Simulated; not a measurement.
# H4N2Si2: relaxing the atoms, batch in weak fields and harmonic vibrations

Aim: for H4N2Si2, 6 runs in a chain (relaxing the atoms, batch in weak fields and harmonic vibrations).

Program: an electronic-structure code. Level of theory: DFT wB97X-V, Gaussian basis cc-pV(T+d)Z, and further levels as typed in the inputs. These are calculated values, not measurements.

## Step 1: The system as given

Bond lengths: Si1–N3 1.765 Å, Si2–N3 1.771 Å, Si1–N4 1.773 Å, Si2–N4 1.770 Å, Si1–H5 1.452 Å, Si1–H6 1.458 Å, Si2–H7 1.452 Å, Si2–H8 1.438 Å. Angles: N3–Si2–N4 82.6°, N3–Si2–H7 125.6°, N3–Si2–H8 105.7°, N4–Si2–H7 125.9°, N4–Si2–H8 104.6°, H7–Si2–H8 108.6°, N3–Si1–N4 82.7°, N3–Si1–H5 125.4°, N3–Si1–H6 103.8°, N4–Si1–H5 126.6°, N4–Si1–H6 103.8°, H5–Si1–H6 109.9°, Si1–N3–Si2 88.5°, Si1–N4–Si2 88.2°.

Structure file:

```xyz
8

Si    1.2362   -0.0061    0.2447
Si   -1.2307    0.0087    0.2270
N     0.0174    1.1724   -0.2468
N    -0.0025   -1.1654   -0.2706
H     1.9468   -0.0038    1.5113
H     2.1890   -0.0017   -0.8588
H    -1.9496    0.0058    1.4890
H    -2.1886    0.0090   -0.8450
```

## Step 2: Relaxing the atoms: H4N2Si2

The input, input.yaml:

```yaml
relax:
  f_tol: 0.001
  max_steps: 200
crystal:
  periodic: [false, false, false]
  atoms:
    - { symbol: Si, position_ang: [1.236243, -0.006118, 0.244718] }
    - { symbol: Si, position_ang: [-1.23073, 0.008654, 0.226985] }
    - { symbol: "N", position_ang: [0.017448, 1.172388, -0.24681] }
    - { symbol: "N", position_ang: [-0.002494, -1.165379, -0.270601] }
    - { symbol: H, position_ang: [1.946776, -0.003841, 1.511338] }
    - { symbol: H, position_ang: [2.189001, -0.001724, -0.858779] }
    - { symbol: H, position_ang: [-1.949578, 0.005828, 1.488994] }
    - { symbol: H, position_ang: [-2.188553, 0.009016, -0.844975] }
basis:
  gaussian: { orbitals: "cc-pV(T+d)Z.json" }
hamiltonian:
  xc: { name: wB97X-V }
```

Launch:

```sh
$ dft run input.yaml --threads 4 --pin off --max-ram 8192MiB --backend cpu --events-out ev --progress --plain --runs-dir out
```

Output, shortened:

```text
Warning: RAYON_NUM_THREADS=4 ignored (pool sized by the plan → 4); use --threads N
[...]
Functional definition: wB97X-V
[...]
      + integral(e_c_pw_opposite_spin*poly(b97_u_opposite, cos0, cos1)) + vv10(b, c)
1224 factors; their error is unknown
288 factors; integrals over basis functions are off by at most 8.0e-7 eV
[...]
mean field -18795.38259396 eV, -690.7175703603 hartree, gradient 5.2e-5 eV, S^2 0.000000; 0 other end points of the search recorded, 0 dependent functions left out
[...]
reference -18795.38259201 eV, -690.7175702884 hartree; 23, 23 occupied and 171, 171 virtual orbitals, 1224 factors
relax step   1: F+E_penalty+E_count = -18795.38259396 eV  Δ(F+E_penalty+E_count) = +0.000e0 eV  max|allowed force component| = 3.116e0 eV/Å  Δτ_max = 0.0000 Å  (37 SCF iters, accepted)
[...]
relax step   6: F+E_penalty+E_count = -18797.03494925 eV  Δ(F+E_penalty+E_count) = -9.755e-4 eV  max|allowed force component| = 4.570e-3 eV/Å  Δτ_max = 0.0154 Å  (37 SCF iters, accepted)
[...]
relax step   7: F+E_penalty+E_count = -18797.03495763 eV  Δ(F+E_penalty+E_count) = -8.386e-6 eV  max|allowed force component| = 9.746e-4 eV/Å  Δτ_max = 0.0026 Å  (29 SCF iters, accepted)
1224 factors; their error is unknown
288 factors; integrals over basis functions are off by at most 8.8e-7 eV
mean field -18797.03495763 eV, -690.7782936052 hartree, gradient 1.5e-5 eV, S^2 0.000000; 1 other end points of the search recorded, 0 dependent functions left out
[...]
reference -18797.03495565 eV, -690.7782935323 hartree; 23, 23 occupied and 171, 171 virtual orbitals, 1224 factors
Total energy: -18797.03495565 eV, -690.7782935323 hartree
Atom 0 at     1.328034    -0.002412     0.145618 Å, force    -0.000768     0.000013     0.000343 eV/Å
Atom 1 at    -1.323475     0.007210     0.141886 Å, force     0.000975     0.000031     0.000305 eV/Å
Atom 2 at     0.006435     0.892088    -0.512451 Å, force    -0.000117     0.000087    -0.000087 eV/Å
Atom 3 at     0.000002    -0.882509    -0.518890 Å, force    -0.000016    -0.000152    -0.000039 eV/Å
Atom 4 at     1.555658    -0.008535     1.608906 Å, force    -0.000108    -0.000014     0.000095 eV/Å
Atom 5 at     2.595693    -0.004290    -0.605713 Å, force    -0.000417     0.000016    -0.000350 eV/Å
Atom 6 at    -1.555244     0.002770     1.604529 Å, force     0.000078    -0.000019     0.000082 eV/Å
Atom 7 at    -2.588989     0.014503    -0.613015 Å, force     0.000372     0.000038    -0.000350 eV/Å
Dipole moment:    -0.000600    -0.001505     0.415192 e Å
```

It took 83 s on 4 threads of Arm Neoverse N1, shared host; peak memory 0.64 GiB.

The steps of the relaxation:

```csv
step,E - E(step 1) (eV),largest force component (eV/Å)
1,0.0000,3.1165
2,-1.1092,2.4634
3,-1.4768,1.6056
4,-1.6489,0.2301
5,-1.6514,0.0716
6,-1.6524,0.0046
7,-1.6524,0.0010
```

Step 1 is the start.

Before: Bond lengths: Si1–N3 1.765 Å, Si2–N3 1.771 Å, Si1–N4 1.773 Å, Si2–N4 1.770 Å, Si1–H5 1.452 Å, Si1–H6 1.458 Å, Si2–H7 1.452 Å, Si2–H8 1.438 Å. Angles: N3–Si2–N4 82.6°, N3–Si2–H7 125.6°, N3–Si2–H8 105.7°, N4–Si2–H7 125.9°, N4–Si2–H8 104.6°, H7–Si2–H8 108.6°, N3–Si1–N4 82.7°, N3–Si1–H5 125.4°, N3–Si1–H6 103.8°, N4–Si1–H5 126.6°, N4–Si1–H6 103.8°, H5–Si1–H6 109.9°, Si1–N3–Si2 88.5°, Si1–N4–Si2 88.2°.

After: Bond lengths: Si1–N3 1.726 Å, Si2–N3 1.726 Å, Si1–N4 1.726 Å, Si2–N4 1.726 Å, Si1–H5 1.481 Å, Si1–H6 1.474 Å, Si2–H7 1.481 Å, Si2–H8 1.474 Å. Angles: N3–Si2–N4 61.9°, N3–Si2–H7 119.8°, N3–Si2–H8 117.7°, N4–Si2–H7 119.8°, N4–Si2–H8 117.7°, H7–Si2–H8 111.8°, N3–Si1–N4 61.9°, N3–Si1–H5 119.8°, N3–Si1–H6 117.7°, N4–Si1–H5 119.8°, N4–Si1–H6 117.7°, H5–Si1–H6 111.8°, Si1–N3–Si2 100.4°, Si1–N4–Si2 100.4°.

## Step 3: Batch in weak fields

It takes final geometries of earlier steps.

The input, input.yaml:

```yaml
hamiltonian:
  xc: { name: wB97X-V }
batch:
  members: [f0p.yaml, f0m.yaml, f1p.yaml, f1m.yaml, f2p.yaml, f2m.yaml]
output:
  forces: true
scf:
  lower_state_search: "off"
# f0m.yaml, one of 6 members:
crystal:
  periodic: [false, false, false]
  atoms:
    - { symbol: Si, position_ang: [1.32803354, -0.00241236, 0.14561841] }
    - { symbol: Si, position_ang: [-1.32347487, 0.00720954, 0.14188646] }
    - { symbol: "N", position_ang: [0.00643504, 0.89208765, -0.51245147] }
    - { symbol: "N", position_ang: [1.88e-06, -0.88250882, -0.51888957] }
    - { symbol: H, position_ang: [1.55565766, -0.00853458, 1.60890556] }
    - { symbol: H, position_ang: [2.595693, -0.00429006, -0.60571336] }
    - { symbol: H, position_ang: [-1.55524401, 0.00276972, 1.60452902] }
    - { symbol: H, position_ang: [-2.58898924, 0.01450291, -0.61301504] }
basis:
  gaussian:
    orbitals: "cc-pV(T+d)Z.json"
    point_charges:
      - { charge: 2.500062, position_ang: [60.002264, 0.002353, 0.156359] }
      - { charge: -2.500062, position_ang: [-59.997736, 0.002353, 0.156359] }
```

Output, shortened:

```text
Warning: RAYON_NUM_THREADS=4 ignored (pool sized by the plan → 4); use --threads N
[...]
[... 1 set-up line as earlier in the session ...]
[...]
      + integral(e_c_pw_opposite_spin*poly(b97_u_opposite, cos0, cos1)) + vv10(b, c)
[...]
      + integral(e_c_pw_opposite_spin*poly(b97_u_opposite, cos0, cos1)) + vv10(b, c)
[...]
      + integral(e_c_pw_opposite_spin*poly(b97_u_opposite, cos0, cos1)) + vv10(b, c)
[...]
      + integral(e_c_pw_opposite_spin*poly(b97_u_opposite, cos0, cos1)) + vv10(b, c)
[...]
      + integral(e_c_pw_opposite_spin*poly(b97_u_opposite, cos0, cos1)) + vv10(b, c)
[...]
      + integral(e_c_pw_opposite_spin*poly(b97_u_opposite, cos0, cos1)) + vv10(b, c)
Member 3: Total energy: -18797.03508150 eV, -690.7782981571 hartree
Member 3: Atom 0 at     1.328034    -0.002412     0.145618 Å, force    -0.000688    -0.014970     0.000383 eV/Å
[...]
Member 5: Atom 0 at     1.328034    -0.002412     0.145618 Å, force    -0.000769     0.000035    -0.020441 eV/Å
Member 5: Atom 1 at    -1.323475     0.007210     0.141886 Å, force     0.000946     0.000048    -0.020463 eV/Å
Member 5: Atom 2 at     0.006435     0.892088    -0.512451 Å, force    -0.000105    -0.001162     0.010665 eV/Å
Member 5: Atom 3 at     0.000002    -0.882509    -0.518890 Å, force     0.000002     0.001105     0.010738 eV/Å
Member 5: Atom 4 at     1.555658    -0.008535     1.608906 Å, force    -0.000261    -0.000025     0.005711 eV/Å
Member 5: Atom 5 at     2.595693    -0.004290    -0.605713 Å, force    -0.000678     0.000005     0.004058 eV/Å
Member 5: Atom 6 at    -1.555244     0.002770     1.604529 Å, force     0.000230    -0.000035     0.005695 eV/Å
Member 5: Atom 7 at    -2.588989     0.014503    -0.613015 Å, force     0.000637     0.000029     0.004060 eV/Å
Member 5: Dipole moment:    -0.000605    -0.001501     0.404238 e Å
Member 5: Checks for a lower state left out: stability, starts, cluster_reference, orbital_swaps, neighbouring_geometries, increment
```

Wall time 58 s (4 threads of Arm Neoverse N1, shared host); peak memory 1.8 GiB.

## Step 4: Harmonic vibrations

It takes the final geometry of step 3.

Changes to input.yaml since step 3:

```diff
@@ -1,10 +1 @@
-hamiltonian:
-  xc: { name: wB97X-V }
-batch:
-  members: [f0p.yaml, f0m.yaml, f1p.yaml, f1m.yaml, f2p.yaml, f2m.yaml]
-output:
-  forces: true
-scf:
-  lower_state_search: "off"
-# f0m.yaml, one of 6 members:
 crystal:
@@ -21,6 +12,5 @@
 basis:
-  gaussian:
-    orbitals: "cc-pV(T+d)Z.json"
-    point_charges:
-      - { charge: 2.500062, position_ang: [60.002264, 0.002353, 0.156359] }
-      - { charge: -2.500062, position_ang: [-59.997736, 0.002353, 0.156359] }
+  gaussian: { orbitals: "cc-pV(T+d)Z.json" }
+hamiltonian:
+  xc: { name: wB97X-V }
+phonons: {}
```

Launch:

```sh
$ dft run input.yaml --threads 4 --pin off --max-ram 8192MiB --backend cpu --events-out ev --progress --plain --runs-dir out
```

Output, shortened:

```text
Warning: RAYON_NUM_THREADS=4 ignored (pool sized by the plan → 4); use --threads N
[...]
[... 1 set-up line as earlier in the session ...]
[...]
      + integral(e_c_pw_opposite_spin*poly(b97_u_opposite, cos0, cos1)) + vv10(b, c)
1224 factors; their error is unknown
288 factors; integrals over basis functions are off by at most 8.8e-7 eV
[...]
mean field -18797.03495756 eV, -690.7782936022 hartree, gradient 2.8e-5 eV, S^2 0.000000; 0 other end points of the search recorded, 0 dependent functions left out
[...]
reference -18797.03495557 eV, -690.7782935294 hartree; 23, 23 occupied and 171, 171 virtual orbitals, 1224 factors
[...]
1224 factors; their error is unknown
288 factors; integrals over basis functions are off by at most 8.8e-7 eV
mean field -18797.03479588 eV, -690.7782876607 hartree, gradient 3.0e-6 eV, S^2 0.000000; 0 other end points of the search recorded, 0 dependent functions left out
[...]
reference -18797.03489279 eV, -690.7782912223 hartree; 23, 23 occupied and 171, 171 virtual orbitals, 1224 factors
[...]
1224 factors; their error is unknown
288 factors; integrals over basis functions are off by at most 8.8e-7 eV
mean field -18797.03489570 eV, -690.7782913293 hartree, gradient 2.3e-6 eV, S^2 0.000000; 0 other end points of the search recorded, 0 dependent functions left out
[...]
reference -18797.03489372 eV, -690.7782912565 hartree; 23, 23 occupied and 171, 171 virtual orbitals, 1224 factors
[...]
1224 factors; their error is unknown
288 factors; integrals over basis functions are off by at most 8.8e-7 eV
mean field -18797.03492644 eV, -690.7782924587 hartree, gradient 1.4e-6 eV, S^2 0.000000; 0 other end points of the search recorded, 0 dependent functions left out
[...]
reference -18797.03492446 eV, -690.7782923859 hartree; 23, 23 occupied and 171, 171 virtual orbitals, 1224 factors
[...]
1224 factors; their error is unknown
288 factors; integrals over basis functions are off by at most 8.7e-7 eV
[...]
```

## Step 5: The log goes on: wb97x_v-vib

Output, continued, shortened:

```text
mean field -18797.03492655 eV, -690.7782924627 hartree, gradient 2.3e-6 eV, S^2 0.000000; 0 other end points of the search recorded, 0 dependent functions left out
[...]
reference -18797.03492457 eV, -690.7782923899 hartree; 23, 23 occupied and 171, 171 virtual orbitals, 1224 factors
[...]
1224 factors; their error is unknown
288 factors; integrals over basis functions are off by at most 8.8e-7 eV
mean field -18797.03494832 eV, -690.7782932630 hartree, gradient 1.3e-6 eV, S^2 0.000000; 0 other end points of the search recorded, 0 dependent functions left out
[...]
reference -18797.03494634 eV, -690.7782931902 hartree; 23, 23 occupied and 171, 171 virtual orbitals, 1224 factors
[...]
1224 factors; their error is unknown
288 factors; integrals over basis functions are off by at most 8.8e-7 eV
[...]
Atom 0 at     1.328034    -0.002412     0.145618 Å, force    -0.000768     0.000013     0.000338 eV/Å
Atom 1 at    -1.323475     0.007210     0.141886 Å, force     0.000980     0.000027     0.000303 eV/Å
Atom 2 at     0.006435     0.892088    -0.512451 Å, force    -0.000116     0.000097    -0.000088 eV/Å
Atom 3 at     0.000002    -0.882509    -0.518890 Å, force    -0.000018    -0.000147    -0.000029 eV/Å
Atom 4 at     1.555658    -0.008535     1.608906 Å, force    -0.000109    -0.000014     0.000095 eV/Å
Atom 5 at     2.595693    -0.004290    -0.605713 Å, force    -0.000417     0.000011    -0.000350 eV/Å
Atom 6 at    -1.555244     0.002770     1.604529 Å, force     0.000076    -0.000023     0.000082 eV/Å
Atom 7 at    -2.588989     0.014503    -0.613015 Å, force     0.000372     0.000037    -0.000350 eV/Å
Dipole moment:    -0.000600    -0.001505     0.415193 e Å
Vibrations: 212.11 490.75 514.44 543.44 667.44 688.58 707.09 718.95 836.55 861.34 887.18 981.45 1004.41 1027.84 2249.73 2259.43 2296.90 2300.36 cm⁻¹, zero-point energy 1.193223 eV
```

Run time: 5 min. Hardware: 4 threads of Arm Neoverse N1, shared host; peak memory 0.63 GiB.

Harmonic frequencies from the force constants, with rigid motions projected out (i: imaginary):

| mode | cm⁻¹ | IR (km/mol) |
| --- | --- | --- |
| 1 | 212 | 5.2 |
| 2 | 491 | 6.6 |
| 3 | 514 | 0.0 |
| 4 | 544 | 4.0 |
| 5 | 668 | 21.3 |
| 6 | 689 | 1.0 |
| 7 | 707 | 89.4 |
| 8 | 719 | 0.0 |
| 9 | 837 | 126.1 |
| 10 | 861 | 0.0 |
| 11 | 888 | 11.6 |
| 12 | 982 | 37.6 |
| 13 | 1005 | 450.1 |
| 14 | 1028 | 31.5 |
| 15 | 2250 | 28.2 |
| 16 | 2260 | 177.1 |
| 17 | 2297 | 165.9 |
| 18 | 2301 | 40.4 |

## Step 6: Relaxing the atoms: B2PLYP, Gaussian basis cc-pV(T+d)Z

The input, input.yaml:

```yaml
relax:
  f_tol: 0.001
  max_steps: 200
crystal:
  periodic: [false, false, false]
  atoms:
    - { symbol: Si, position_ang: [1.236243, -0.006118, 0.244718] }
    - { symbol: Si, position_ang: [-1.23073, 0.008654, 0.226985] }
    - { symbol: "N", position_ang: [0.017448, 1.172388, -0.24681] }
    - { symbol: "N", position_ang: [-0.002494, -1.165379, -0.270601] }
    - { symbol: H, position_ang: [1.946776, -0.003841, 1.511338] }
    - { symbol: H, position_ang: [2.189001, -0.001724, -0.858779] }
    - { symbol: H, position_ang: [-1.949578, 0.005828, 1.488994] }
    - { symbol: H, position_ang: [-2.188553, 0.009016, -0.844975] }
basis:
  gaussian: { orbitals: "cc-pV(T+d)Z.json" }
hamiltonian:
  xc: { name: B2PLYP }
```

Launch:

```sh
$ dft run input.yaml --threads 4 --pin off --max-ram 8192MiB --backend cpu --events-out ev --progress --plain --runs-dir out
```

Output, shortened:

```text
Warning: RAYON_NUM_THREADS=4 ignored (pool sized by the plan → 4); use --threads N
[...]
Functional definition: B2PLYP
[...]
1350 factors; integrals over basis functions are off by at most 2.9e-4 eV
[...]
mean field -18784.33020728 eV, -690.3114026411 hartree, gradient 4.0e-6 eV, S^2 0.000000; 0 other end points of the search recorded, 0 dependent functions left out; unrestricted orbitals would lower it
12 core orbitals not correlated: weight in the atoms' cores, before any rotation towards them, 1.000 or more for the frozen orbitals, at most 0.000 for the correlated occupied ones
reference -18784.33036774 eV, -690.3114085379 hartree; 11, 11 occupied and 171, 171 virtual orbitals, 1350 factors
second order -23.59418391 eV of doubles, -0.00000000 eV of singles
[...]
reference -18785.91238343 eV, -690.3695465422 hartree; 11, 11 occupied and 171, 171 virtual orbitals, 1350 factors
second order -22.24144101 eV of doubles, -0.00000000 eV of singles
[...]
Total energy: -18791.91757250 eV, -690.5902331701 hartree
Atom 0 at     1.329555    -0.002420     0.145559 Å, force     0.000204    -0.000031    -0.000488 eV/Å
Atom 1 at    -1.324989     0.007218     0.141604 Å, force    -0.000206    -0.000018    -0.000478 eV/Å
Atom 2 at     0.006592     0.936478    -0.473838 Å, force     0.000080    -0.000141    -0.000026 eV/Å
Atom 3 at    -0.000161    -0.927211    -0.480564 Å, force    -0.000067     0.000200    -0.000036 eV/Å
Atom 4 at     1.605475    -0.008660     1.594997 Å, force    -0.000069     0.000020     0.000367 eV/Å
Atom 5 at     2.576655    -0.004147    -0.629718 Å, force    -0.000356     0.000011     0.000148 eV/Å
Atom 6 at    -1.605262     0.003001     1.590214 Å, force     0.000064    -0.000004     0.000367 eV/Å
Atom 7 at    -2.569753     0.014565    -0.637385 Å, force     0.000349    -0.000037     0.000147 eV/Å
Dipole moment:    -0.000571    -0.001366     0.379331 e Å
```

It took 2.2 min on 4 threads of Arm Neoverse N1, shared host; peak memory 0.69 GiB.

The steps of the relaxation:

| step | energy from step 1 (eV) | largest force component (eV/Å) |
| --- | --- | --- |
| 1 | 0.0000 | 2.1831 |
| 2 | -0.8334 | 1.9304 |
| 3 | -1.1507 | 0.6438 |
| 4 | -1.2110 | 0.1604 |
| 5 | -1.2159 | 0.1122 |
| 6 | -1.2166 | 0.0538 |
| 7 | -1.2168 | 0.0037 |
| 8 | -1.2168 | 0.0005 |

Step 1 is the start.

Before: Bond lengths: Si1–N3 1.765 Å, Si2–N3 1.771 Å, Si1–N4 1.773 Å, Si2–N4 1.770 Å, Si1–H5 1.452 Å, Si1–H6 1.458 Å, Si2–H7 1.452 Å, Si2–H8 1.438 Å. Angles: N3–Si2–N4 82.6°, N3–Si2–H7 125.6°, N3–Si2–H8 105.7°, N4–Si2–H7 125.9°, N4–Si2–H8 104.6°, H7–Si2–H8 108.6°, N3–Si1–N4 82.7°, N3–Si1–H5 125.4°, N3–Si1–H6 103.8°, N4–Si1–H5 126.6°, N4–Si1–H6 103.8°, H5–Si1–H6 109.9°, Si1–N3–Si2 88.5°, Si1–N4–Si2 88.2°.

After: Bond lengths: Si1–N3 1.736 Å, Si2–N3 1.736 Å, Si1–N4 1.736 Å, Si2–N4 1.736 Å, Si1–H5 1.475 Å, Si1–H6 1.468 Å, Si2–H7 1.475 Å, Si2–H8 1.468 Å. Angles: N3–Si2–N4 64.9°, N3–Si2–H7 119.7°, N3–Si2–H8 117.3°, N4–Si2–H7 119.7°, N4–Si2–H8 117.3°, H7–Si2–H8 111.1°, N3–Si1–N4 64.9°, N3–Si1–H5 119.7°, N3–Si1–H6 117.3°, N4–Si1–H5 119.7°, N4–Si1–H6 117.3°, H5–Si1–H6 111.1°, Si1–N3–Si2 99.7°, Si1–N4–Si2 99.7°.

## Step 7: Batch in weak fields

It takes final geometries of earlier steps.

The input, input.yaml:

```yaml
hamiltonian:
  xc: { name: B2PLYP }
batch:
  members: [f0p.yaml, f0m.yaml, f1p.yaml, f1m.yaml, f2p.yaml, f2m.yaml]
output:
  forces: true
scf:
  lower_state_search: "off"
# f0m.yaml, one of 6 members:
crystal:
  periodic: [false, false, false]
  atoms:
    - { symbol: Si, position_ang: [1.32955511, -0.00241997, 0.14555949] }
    - { symbol: Si, position_ang: [-1.32498907, 0.00721784, 0.14160435] }
    - { symbol: "N", position_ang: [0.0065923, 0.93647756, -0.47383813] }
    - { symbol: "N", position_ang: [-0.00016058, -0.92721066, -0.48056379] }
    - { symbol: H, position_ang: [1.60547547, -0.0086602, 1.59499727] }
    - { symbol: H, position_ang: [2.57665521, -0.00414714, -0.62971802] }
    - { symbol: H, position_ang: [-1.60526238, 0.00300143, 1.59021391] }
    - { symbol: H, position_ang: [-2.56975306, 0.01456514, -0.63738507] }
basis:
  gaussian:
    orbitals: "cc-pV(T+d)Z.json"
    point_charges:
      - { charge: 2.500062, position_ang: [60.002264, 0.002353, 0.156359] }
      - { charge: -2.500062, position_ang: [-59.997736, 0.002353, 0.156359] }
```

Output, shortened:

```text
Warning: RAYON_NUM_THREADS=4 ignored (pool sized by the plan → 4); use --threads N
[...]
[... 1 set-up line as earlier in the session ...]
[...]
Member 3: Total energy: -18791.91767383 eV, -690.5902368938 hartree
Member 3: Atom 0 at     1.329555    -0.002420     0.145559 Å, force     0.000277    -0.015022    -0.000448 eV/Å
Member 3: Atom 1 at    -1.324989     0.007218     0.141604 Å, force    -0.000146    -0.015008    -0.000468 eV/Å
Member 3: Atom 2 at     0.006592     0.936478    -0.473838 Å, force     0.000046     0.009531    -0.000482 eV/Å
Member 3: Atom 3 at    -0.000161    -0.927211    -0.480564 Å, force    -0.000112     0.009797     0.000410 eV/Å
Member 3: Atom 4 at     1.605475    -0.008660     1.594997 Å, force    -0.000083     0.002679     0.000352 eV/Å
Member 3: Atom 5 at     2.576655    -0.004147    -0.629718 Å, force    -0.000365     0.002712     0.000139 eV/Å
[...]
Member 5: Atom 0 at     1.329555    -0.002420     0.145559 Å, force     0.000660    -0.000012    -0.020750 eV/Å
Member 5: Atom 1 at    -1.324989     0.007218     0.141604 Å, force    -0.000696     0.000004    -0.020727 eV/Å
Member 5: Atom 2 at     0.006592     0.936478    -0.473838 Å, force     0.000097    -0.001214     0.010013 eV/Å
Member 5: Atom 3 at    -0.000161    -0.927211    -0.480564 Å, force    -0.000052     0.001270     0.010028 eV/Å
Member 5: Atom 4 at     1.605475    -0.008660     1.594997 Å, force    -0.000008     0.000006     0.006117 eV/Å
Member 5: Atom 5 at     2.576655    -0.004147    -0.629718 Å, force    -0.000688     0.000009     0.004612 eV/Å
Member 5: Atom 6 at    -1.605262     0.003001     1.590214 Å, force     0.000001    -0.000018     0.006114 eV/Å
Member 5: Atom 7 at    -2.569753     0.014565    -0.637385 Å, force     0.000686    -0.000045     0.004613 eV/Å
Member 5: Dipole moment:    -0.000576    -0.001361     0.368321 e Å
Member 5: Checks for a lower state left out: starts, cluster_reference, orbital_swaps, neighbouring_geometries, increment
```

Wall time 1.7 min (4 threads of Arm Neoverse N1, shared host); peak memory 1.6 GiB.

(Continued in part 2 of 2.)
